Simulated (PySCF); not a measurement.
# C4H7BrFGeNO, a complex of two parts: interaction energy, part 2 of 3

PySCF 2.14.0. Atoms count from 0, parts from 1. The steps go on from the part before.

## (5) Counterpoise and decomposition: 2.50 Å

The job: settings as JSON, then the geometry in Å.

```
{"job": {"kind": "inter", "xc": "PBE", "basis": "def2-SVP", "disp": "d3bj"}, "charge": 0, "multiplicity": 1, "parts": [{"atoms": "0-10", "charge": 0, "multiplicity": 1}, {"atoms": "11-15", "charge": 0, "multiplicity": 1}]}
C     -1.276434    -0.147834    -0.008273
C      0.204518    -0.149398    -0.031173
C      1.100683    -1.176365    -0.113484
O      2.353830    -0.706659    -0.099352
N      2.319616     0.635473    -0.007257
C      1.062046     0.984782     0.037539
Br     0.544304     2.761675     0.169014
H     -1.660212    -1.145627    -0.197784
H     -1.633957     0.193819     0.962299
H     -1.658560     0.537532    -0.763010
H      0.975447    -2.238595    -0.184371
Ge     4.536336     1.557524     0.701279
F      6.119629     2.127062     1.214498
H      3.816500     2.847396     0.511851
H      4.135704     0.753829     1.893136
H      4.893790     0.795420    -0.523635
```

Level: PBE-D3(BJ)/def2-SVP interaction energy, counterpoise and uncorrected, gas phase.

The program printed:

```text
part 1, own basis, geometry of the cluster: E = -2857.6687276064 (as before)

part 2, own basis, geometry of the cluster: E = -2177.8962906697 (as before)

part 1, own basis, relaxed alone: E = -2857.6690786306 (as before)

part 2, own basis, relaxed alone: E = -2177.8987096113 (as before)

cluster
final grid: 142352 points
cycle   1  E = -5035.5738636755  dE = -1.865e-02  |g| = 6.031e-02  |ddm| = 7.276e-01
cycle   2  E = -5035.5713900331  dE =  2.474e-03  |g| = 1.236e-01  |ddm| = 2.366e-01
cycle   3  E = -5035.5747571485  dE = -3.367e-03  |g| = 3.417e-02  |ddm| = 1.386e-01
cycle   4  E = -5035.5749901223  dE = -2.330e-04  |g| = 1.135e-02  |ddm| = 4.110e-02
cycle   5  E = -5035.5750206428  dE = -3.052e-05  |g| = 2.874e-03  |ddm| = 1.418e-02
cycle   6  E = -5035.5750221363  dE = -1.494e-06  |g| = 7.162e-04  |ddm| = 3.251e-03
cycle   7  E = -5035.5750222429  dE = -1.066e-07  |g| = 3.502e-04  |ddm| = 1.204e-03
cycle   8  E = -5035.5750222628  dE = -1.985e-08  |g| = 1.672e-04  |ddm| = 4.327e-04
cycle   9  E = -5035.5750222696  dE = -6.830e-09  |g| = 2.160e-05  |ddm| = 1.892e-04
cycle  10  E = -5035.5750222697  dE = -8.367e-11  |g| = 5.102e-06  |ddm| = 3.061e-05
converged SCF energy = -5035.5750222697

part 1 in the basis of the cluster
final grid: 142352 points
cycle   1  E = -2857.6720919799  dE = -3.365e-03  |g| = 1.373e-02  |ddm| = 3.317e-01
cycle   2  E = -2857.6719051577  dE =  1.868e-04  |g| = 3.114e-02  |ddm| = 4.690e-02
cycle   3  E = -2857.6721297006  dE = -2.245e-04  |g| = 6.255e-03  |ddm| = 3.491e-02
cycle   4  E = -2857.6721391082  dE = -9.408e-06  |g| = 1.611e-03  |ddm| = 7.670e-03
cycle   5  E = -2857.6721396066  dE = -4.984e-07  |g| = 9.086e-04  |ddm| = 2.560e-03
cycle   6  E = -2857.6721397438  dE = -1.372e-07  |g| = 3.472e-04  |ddm| = 1.009e-03
cycle   7  E = -2857.6721397743  dE = -3.047e-08  |g| = 7.844e-05  |ddm| = 4.709e-04
cycle   8  E = -2857.6721397754  dE = -1.138e-09  |g| = 2.681e-05  |ddm| = 8.957e-05
cycle   9  E = -2857.6721397756  dE = -1.919e-10  |g| = 3.547e-06  |ddm| = 3.076e-05
converged SCF energy = -2857.6721397756

part 2 in the basis of the cluster
final grid: 142352 points
cycle   1  E = -2177.8969248903  dE = -6.466e-04  |g| = 1.998e-03  |ddm| = 1.629e-01
cycle   2  E = -2177.8969224262  dE =  2.464e-06  |g| = 4.315e-03  |ddm| = 5.787e-03
cycle   3  E = -2177.8969257775  dE = -3.351e-06  |g| = 2.645e-04  |ddm| = 3.652e-03
cycle   4  E = -2177.8969257923  dE = -1.478e-08  |g| = 8.734e-05  |ddm| = 2.722e-04
cycle   5  E = -2177.8969257929  dE = -5.807e-10  |g| = 2.360e-05  |ddm| = 5.762e-05
converged SCF energy = -2177.8969257929

Interaction energy (kcal/mol)
  counterpoise       -5.989
  uncorrected        -8.537
  dispersion part    -2.251
  deformation         1.731
  binding            -4.258

Decomposition of the uncorrected value (kcal/mol)
  electrostatic     -17.995
  Pauli              24.140
  orbital           -12.430
  dispersion         -2.251

Charge of each part in the cluster: 0.064 -0.064
```

Run time: 2.7 min. Hardware: 1 thread of Intel Xeon at 2.50GHz, shared host; peak memory 0.55 GiB.

Counterpoise interaction energy: -5.99 kcal/mol.

## (6) Counterpoise and decomposition: 3.29 Å

Settings changed since step 5:

```diff
@@ -12,6 +12,6 @@
 H      0.975447    -2.238595    -0.184371
-Ge     4.536336     1.557524     0.701279
-F      6.119629     2.127062     1.214498
-H      3.816500     2.847396     0.511851
-H      4.135704     0.753829     1.893136
-H      4.893790     0.795420    -0.523635
+Ge     5.236353     1.848698     0.925027
+F      6.819645     2.418235     1.438245
+H      4.516517     3.138569     0.735599
+H      4.835721     1.045002     2.116884
+H      5.593807     1.086593    -0.299888
```

Level: PBE-D3(BJ)/def2-SVP interaction energy, counterpoise and uncorrected, gas phase.

The program printed:

```text
part 1, own basis, geometry of the cluster: E = -2857.6687276064 (as before)

part 2, own basis, geometry of the cluster: E = -2177.8962907045 (as before)

part 1, own basis, relaxed alone: E = -2857.6690786306 (as before)

part 2, own basis, relaxed alone: E = -2177.8987096113 (as before)

cluster
final grid: 142352 points
cycle   1  E = -5035.5737750440  dE = -4.924e-03  |g| = 3.409e-02  |ddm| = 4.442e-01
cycle   2  E = -5035.5723903051  dE =  1.385e-03  |g| = 8.628e-02  |ddm| = 1.330e-01
cycle   3  E = -5035.5740712017  dE = -1.681e-03  |g| = 1.287e-02  |ddm| = 8.641e-02
cycle   4  E = -5035.5741009036  dE = -2.970e-05  |g| = 6.457e-03  |ddm| = 1.748e-02
cycle   5  E = -5035.5741098881  dE = -8.984e-06  |g| = 1.089e-03  |ddm| = 6.607e-03
cycle   6  E = -5035.5741100785  dE = -1.904e-07  |g| = 5.934e-04  |ddm| = 1.548e-03
cycle   7  E = -5035.5741101512  dE = -7.274e-08  |g| = 1.651e-04  |ddm| = 6.612e-04
cycle   8  E = -5035.5741101569  dE = -5.740e-09  |g| = 5.184e-05  |ddm| = 2.201e-04
cycle   9  E = -5035.5741101576  dE = -6.839e-10  |g| = 1.069e-05  |ddm| = 7.392e-05
converged SCF energy = -5035.5741101576

part 1 in the basis of the cluster
final grid: 142352 points
cycle   1  E = -2857.6708234703  dE = -2.096e-03  |g| = 1.064e-02  |ddm| = 2.628e-01
cycle   2  E = -2857.6707031497  dE =  1.203e-04  |g| = 2.488e-02  |ddm| = 3.704e-02
cycle   3  E = -2857.6708481218  dE = -1.450e-04  |g| = 4.325e-03  |ddm| = 2.776e-02
cycle   4  E = -2857.6708524887  dE = -4.367e-06  |g| = 1.318e-03  |ddm| = 5.454e-03
cycle   5  E = -2857.6708528212  dE = -3.325e-07  |g| = 7.136e-04  |ddm| = 1.924e-03
cycle   6  E = -2857.6708529031  dE = -8.186e-08  |g| = 2.780e-04  |ddm| = 7.881e-04
cycle   7  E = -2857.6708529230  dE = -1.999e-08  |g| = 5.470e-05  |ddm| = 3.652e-04
cycle   8  E = -2857.6708529236  dE = -5.111e-10  |g| = 2.399e-05  |ddm| = 6.804e-05
converged SCF energy = -2857.6708529236

part 2 in the basis of the cluster
final grid: 142352 points
cycle   1  E = -2177.8964811531  dE = -1.922e-04  |g| = 5.980e-04  |ddm| = 8.461e-02
cycle   2  E = -2177.8964809663  dE =  1.868e-07  |g| = 1.212e-03  |ddm| = 1.577e-03
cycle   3  E = -2177.8964812192  dE = -2.529e-07  |g| = 1.206e-04  |ddm| = 1.028e-03
cycle   4  E = -2177.8964812206  dE = -1.371e-09  |g| = 2.902e-05  |ddm| = 7.442e-05
cycle   5  E = -2177.8964812207  dE = -1.050e-10  |g| = 5.523e-06  |ddm| = 2.761e-05
converged SCF energy = -2177.8964812207

Interaction energy (kcal/mol)
  counterpoise       -5.581
  uncorrected        -7.035
  dispersion part    -1.329
  deformation         1.731
  binding            -3.850

Decomposition of the uncorrected value (kcal/mol)
  electrostatic      -3.610
  Pauli               1.203
  orbital            -3.300
  dispersion         -1.329

Charge of each part in the cluster: 0.016 -0.016
```

Wall time 2.2 min (1 thread of Intel Xeon at 2.50GHz, shared host); peak memory 0.55 GiB.

Counterpoise interaction energy: -5.58 kcal/mol.

## (7) Interaction energy: 2.37 Å

Settings changed since step 6:

```diff
@@ -12,6 +12,6 @@
 H      0.975447    -2.238595    -0.184371
-Ge     5.236353     1.848698     0.925027
-F      6.819645     2.418235     1.438245
-H      4.516517     3.138569     0.735599
-H      4.835721     1.045002     2.116884
-H      5.593807     1.086593    -0.299888
+Ge     4.419666     1.508995     0.663987
+F      6.002959     2.078533     1.177206
+H      3.699831     2.798867     0.474560
+H      4.019035     0.705300     1.855845
+H      4.777120     0.746891    -0.560927
```

Method: PBE-D3(BJ)/def2-SVP interaction energy, counterpoise and uncorrected, gas phase.

The program printed:

```text
part 1, own basis, geometry of the cluster: E = -2857.6687276064 (as before)

part 2, own basis, geometry of the cluster: E = -2177.8962906697 (as before)

part 1, own basis, relaxed alone: E = -2857.6690786306 (as before)

part 2, own basis, relaxed alone: E = -2177.8987096113 (as before)

cluster
final grid: 142352 points
cycle   1  E = -5035.5705092108  dE = -2.505e-02  |g| = 7.089e-02  |ddm| = 8.360e-01
cycle   2  E = -5035.5673141070  dE =  3.195e-03  |g| = 1.403e-01  |ddm| = 2.785e-01
cycle   3  E = -5035.5717048914  dE = -4.391e-03  |g| = 4.299e-02  |ddm| = 1.634e-01
cycle   4  E = -5035.5720800406  dE = -3.751e-04  |g| = 1.229e-02  |ddm| = 4.945e-02
cycle   5  E = -5035.5721170120  dE = -3.697e-05  |g| = 3.353e-03  |ddm| = 1.657e-02
cycle   6  E = -5035.5721191306  dE = -2.119e-06  |g| = 8.529e-04  |ddm| = 3.879e-03
cycle   7  E = -5035.5721192794  dE = -1.488e-07  |g| = 3.835e-04  |ddm| = 1.378e-03
cycle   8  E = -5035.5721193024  dE = -2.296e-08  |g| = 1.882e-04  |ddm| = 4.765e-04
cycle   9  E = -5035.5721193108  dE = -8.441e-09  |g| = 2.901e-05  |ddm| = 2.088e-04
cycle  10  E = -5035.5721193109  dE = -1.419e-10  |g| = 6.881e-06  |ddm| = 4.005e-05
converged SCF energy = -5035.5721193109

part 1 in the basis of the cluster
final grid: 142352 points
cycle   1  E = -2857.6723524414  dE = -3.629e-03  |g| = 1.425e-02  |ddm| = 3.564e-01
cycle   2  E = -2857.6721541342  dE =  1.983e-04  |g| = 3.211e-02  |ddm| = 4.836e-02
cycle   3  E = -2857.6723923871  dE = -2.383e-04  |g| = 6.605e-03  |ddm| = 3.598e-02
cycle   4  E = -2857.6724028900  dE = -1.050e-05  |g| = 1.683e-03  |ddm| = 8.081e-03
cycle   5  E = -2857.6724034438  dE = -5.538e-07  |g| = 9.337e-04  |ddm| = 2.688e-03
cycle   6  E = -2857.6724035891  dE = -1.453e-07  |g| = 3.589e-04  |ddm| = 1.044e-03
cycle   7  E = -2857.6724036213  dE = -3.220e-08  |g| = 8.359e-05  |ddm| = 4.880e-04
cycle   8  E = -2857.6724036226  dE = -1.321e-09  |g| = 2.648e-05  |ddm| = 9.540e-05
cycle   9  E = -2857.6724036228  dE = -1.955e-10  |g| = 3.936e-06  |ddm| = 3.057e-05
converged SCF energy = -2857.6724036228

part 2 in the basis of the cluster
final grid: 142352 points
cycle   1  E = -2177.8971204916  dE = -8.387e-04  |g| = 2.365e-03  |ddm| = 1.969e-01
cycle   2  E = -2177.8971171049  dE =  3.387e-06  |g| = 5.073e-03  |ddm| = 6.818e-03
cycle   3  E = -2177.8971217696  dE = -4.665e-06  |g| = 3.068e-04  |ddm| = 4.324e-03
cycle   4  E = -2177.8971217929  dE = -2.329e-08  |g| = 9.064e-05  |ddm| = 3.552e-04
cycle   5  E = -2177.8971217936  dE = -6.594e-10  |g| = 3.145e-05  |ddm| = 5.375e-05
converged SCF energy = -2177.8971217936

Interaction energy (kcal/mol)
  counterpoise       -4.043
  uncorrected        -6.879
  dispersion part    -2.415
  deformation         1.731
  binding            -2.312

Decomposition of the uncorrected value (kcal/mol)
  electrostatic     -25.867
  Pauli              38.134
  orbital           -16.731
  dispersion         -2.415

Charge of each part in the cluster: 0.078 -0.078
```

Run time: 2.5 min. Hardware: 1 thread of Intel Xeon at 2.50GHz, shared host; peak memory 0.55 GiB.

In short: -4.04 kcal/mol with counterpoise, basis-set superposition error 2.84.

## (8) Interaction energy: 3.95 Å

Settings changed since step 7:

```diff
@@ -12,6 +12,6 @@
 H      0.975447    -2.238595    -0.184371
-Ge     4.419666     1.508995     0.663987
-F      6.002959     2.078533     1.177206
-H      3.699831     2.798867     0.474560
-H      4.019035     0.705300     1.855845
-H      4.777120     0.746891    -0.560927
+Ge     5.819700     2.091342     1.111483
+F      7.402993     2.660880     1.624702
+H      5.099864     3.381214     0.922056
+H      5.419068     1.287647     2.303341
+H      6.177154     1.329238    -0.113431
```

Level: PBE-D3(BJ)/def2-SVP interaction energy, counterpoise and uncorrected, gas phase.

The program printed:

```text
part 1, own basis, geometry of the cluster: E = -2857.6687276064 (as before)

part 2, own basis, geometry of the cluster: E = -2177.8962906697 (as before)

part 1, own basis, relaxed alone: E = -2857.6690786306 (as before)

part 2, own basis, relaxed alone: E = -2177.8987096113 (as before)

cluster
final grid: 142352 points
cycle   1  E = -5035.5702496209  dE = -2.301e-03  |g| = 2.420e-02  |ddm| = 4.022e-01
cycle   2  E = -5035.5694617570  dE =  7.879e-04  |g| = 6.394e-02  |ddm| = 9.569e-02
cycle   3  E = -5035.5703982349  dE = -9.365e-04  |g| = 8.099e-03  |ddm| = 6.390e-02
cycle   4  E = -5035.5704100350  dE = -1.180e-05  |g| = 4.099e-03  |ddm| = 1.074e-02
cycle   5  E = -5035.5704136477  dE = -3.613e-06  |g| = 6.266e-04  |ddm| = 4.125e-03
cycle   6  E = -5035.5704137071  dE = -5.938e-08  |g| = 4.066e-04  |ddm| = 9.467e-04
cycle   7  E = -5035.5704137429  dE = -3.572e-08  |g| = 6.991e-05  |ddm| = 4.170e-04
cycle   8  E = -5035.5704137439  dE = -1.090e-09  |g| = 2.558e-05  |ddm| = 1.085e-04
cycle   9  E = -5035.5704137441  dE = -1.346e-10  |g| = 7.237e-06  |ddm| = 3.413e-05
converged SCF energy = -5035.5704137441

part 1 in the basis of the cluster
final grid: 142352 points
cycle   1  E = -2857.6700611698  dE = -1.334e-03  |g| = 7.093e-03  |ddm| = 2.657e-01
cycle   2  E = -2857.6700100434  dE =  5.113e-05  |g| = 1.644e-02  |ddm| = 2.503e-02
cycle   3  E = -2857.6700734474  dE = -6.340e-05  |g| = 2.803e-03  |ddm| = 1.848e-02
cycle   4  E = -2857.6700751873  dE = -1.740e-06  |g| = 1.038e-03  |ddm| = 3.678e-03
cycle   5  E = -2857.6700754056  dE = -2.183e-07  |g| = 5.079e-04  |ddm| = 1.419e-03
cycle   6  E = -2857.6700754472  dE = -4.161e-08  |g| = 1.948e-04  |ddm| = 5.616e-04
cycle   7  E = -2857.6700754570  dE = -9.787e-09  |g| = 3.767e-05  |ddm| = 2.520e-04
cycle   8  E = -2857.6700754573  dE = -2.510e-10  |g| = 1.633e-05  |ddm| = 4.792e-05
converged SCF energy = -2857.6700754573

part 2 in the basis of the cluster
final grid: 142352 points
cycle   1  E = -2177.8963554358  dE = -6.432e-05  |g| = 1.380e-04  |ddm| = 4.756e-02
cycle   2  E = -2177.8963554344  dE =  1.392e-09  |g| = 1.849e-04  |ddm| = 2.701e-04
cycle   3  E = -2177.8963554392  dE = -4.753e-09  |g| = 5.623e-05  |ddm| = 1.764e-04
cycle   4  E = -2177.8963554397  dE = -4.829e-10  |g| = 1.614e-05  |ddm| = 5.174e-05
converged SCF energy = -2177.8963554397

Interaction energy (kcal/mol)
  counterpoise       -3.218
  uncorrected        -4.104
  dispersion part    -0.719
  deformation         1.731
  binding            -1.487

Decomposition of the uncorrected value (kcal/mol)
  electrostatic      -1.782
  Pauli              -0.057
  orbital            -1.547
  dispersion         -0.719

Charge of each part in the cluster: 0.005 -0.005
```

Wall time 2.2 min (1 thread of Intel Xeon at 2.50GHz, shared host); peak memory 0.55 GiB.

Counterpoise interaction energy: -3.22 kcal/mol.

## (9) Counterpoise and decomposition: 2.24 Å

Settings changed since step 8:

```diff
@@ -12,6 +12,6 @@
 H      0.975447    -2.238595    -0.184371
-Ge     5.819700     2.091342     1.111483
-F      7.402993     2.660880     1.624702
-H      5.099864     3.381214     0.922056
-H      5.419068     1.287647     2.303341
-H      6.177154     1.329238    -0.113431
+Ge     4.302997     1.460466     0.626696
+F      5.886290     2.030004     1.139915
+H      3.583161     2.750338     0.437268
+H      3.902365     0.656771     1.818553
+H      4.660451     0.698362    -0.598218
```

Level: PBE-D3(BJ)/def2-SVP interaction energy, counterpoise and uncorrected, gas phase.

The program printed:

```text
part 1, own basis, geometry of the cluster: E = -2857.6687276064 (as before)

part 2, own basis, geometry of the cluster: E = -2177.8962906697 (as before)

part 1, own basis, relaxed alone: E = -2857.6690786306 (as before)

part 2, own basis, relaxed alone: E = -2177.8987096113 (as before)

cluster
final grid: 142352 points
cycle   1  E = -5035.5643104158  dE = -3.420e-02  |g| = 8.553e-02  |ddm| = 9.753e-01
cycle   2  E = -5035.5594797532  dE =  4.831e-03  |g| = 1.689e-01  |ddm| = 3.383e-01
cycle   3  E = -5035.5660015685  dE = -6.522e-03  |g| = 5.394e-02  |ddm| = 2.018e-01
cycle   4  E = -5035.5665998862  dE = -5.983e-04  |g| = 1.332e-02  |ddm| = 6.018e-02
cycle   5  E = -5035.5666446989  dE = -4.481e-05  |g| = 3.853e-03  |ddm| = 1.950e-02
cycle   6  E = -5035.5666477117  dE = -3.013e-06  |g| = 1.126e-03  |ddm| = 4.802e-03
cycle   7  E = -5035.5666479399  dE = -2.282e-07  |g| = 5.171e-04  |ddm| = 1.617e-03
cycle   8  E = -5035.5666479850  dE = -4.506e-08  |g| = 2.281e-04  |ddm| = 6.165e-04
cycle   9  E = -5035.5666479971  dE = -1.207e-08  |g| = 3.807e-05  |ddm| = 2.594e-04
cycle  10  E = -5035.5666479973  dE = -2.710e-10  |g| = 9.743e-06  |ddm| = 5.289e-05
converged SCF energy = -5035.5666479973

part 1 in the basis of the cluster
final grid: 142352 points
cycle   1  E = -2857.6726271736  dE = -3.907e-03  |g| = 1.475e-02  |ddm| = 3.841e-01
cycle   2  E = -2857.6724179488  dE =  2.092e-04  |g| = 3.302e-02  |ddm| = 4.971e-02
cycle   3  E = -2857.6726692581  dE = -2.513e-04  |g| = 6.964e-03  |ddm| = 3.701e-02
cycle   4  E = -2857.6726809323  dE = -1.167e-05  |g| = 1.767e-03  |ddm| = 8.501e-03
cycle   5  E = -2857.6726815567  dE = -6.245e-07  |g| = 9.539e-04  |ddm| = 2.825e-03
cycle   6  E = -2857.6726817085  dE = -1.517e-07  |g| = 3.710e-04  |ddm| = 1.077e-03
cycle   7  E = -2857.6726817425  dE = -3.401e-08  |g| = 8.898e-05  |ddm| = 5.047e-04
cycle   8  E = -2857.6726817440  dE = -1.557e-09  |g| = 2.576e-05  |ddm| = 1.020e-04
cycle   9  E = -2857.6726817442  dE = -1.564e-10  |g| = 4.418e-06  |ddm| = 3.012e-05
converged SCF energy = -2857.6726817442

part 2 in the basis of the cluster
final grid: 142352 points
cycle   1  E = -2177.8973887797  dE = -1.099e-03  |g| = 2.799e-03  |ddm| = 2.408e-01
cycle   2  E = -2177.8973841705  dE =  4.609e-06  |g| = 5.949e-03  |ddm| = 8.013e-03
cycle   3  E = -2177.8973906232  dE = -6.453e-06  |g| = 3.613e-04  |ddm| = 5.109e-03
cycle   4  E = -2177.8973906601  dE = -3.691e-08  |g| = 8.262e-05  |ddm| = 4.828e-04
cycle   5  E = -2177.8973906612  dE = -1.084e-09  |g| = 3.198e-05  |ddm| = 5.694e-05
cycle   6  E = -2177.8973906613  dE = -1.141e-10  |g| = 5.797e-06  |ddm| = 2.625e-05
converged SCF energy = -2177.8973906613

Interaction energy (kcal/mol)
  counterpoise       -0.452
  uncorrected        -3.629
  dispersion part    -2.601
  deformation         1.731
  binding             1.279

Decomposition of the uncorrected value (kcal/mol)
  electrostatic     -37.892
  Pauli              59.791
  orbital           -22.927
  dispersion         -2.601

Charge of each part in the cluster: 0.093 -0.093
```

It took 2.7 min on 1 thread of Intel Xeon at 2.50GHz, shared host; peak memory 0.55 GiB.

In short: -0.45 kcal/mol with counterpoise, basis-set superposition error 3.18.

[end of part 2 of 3]
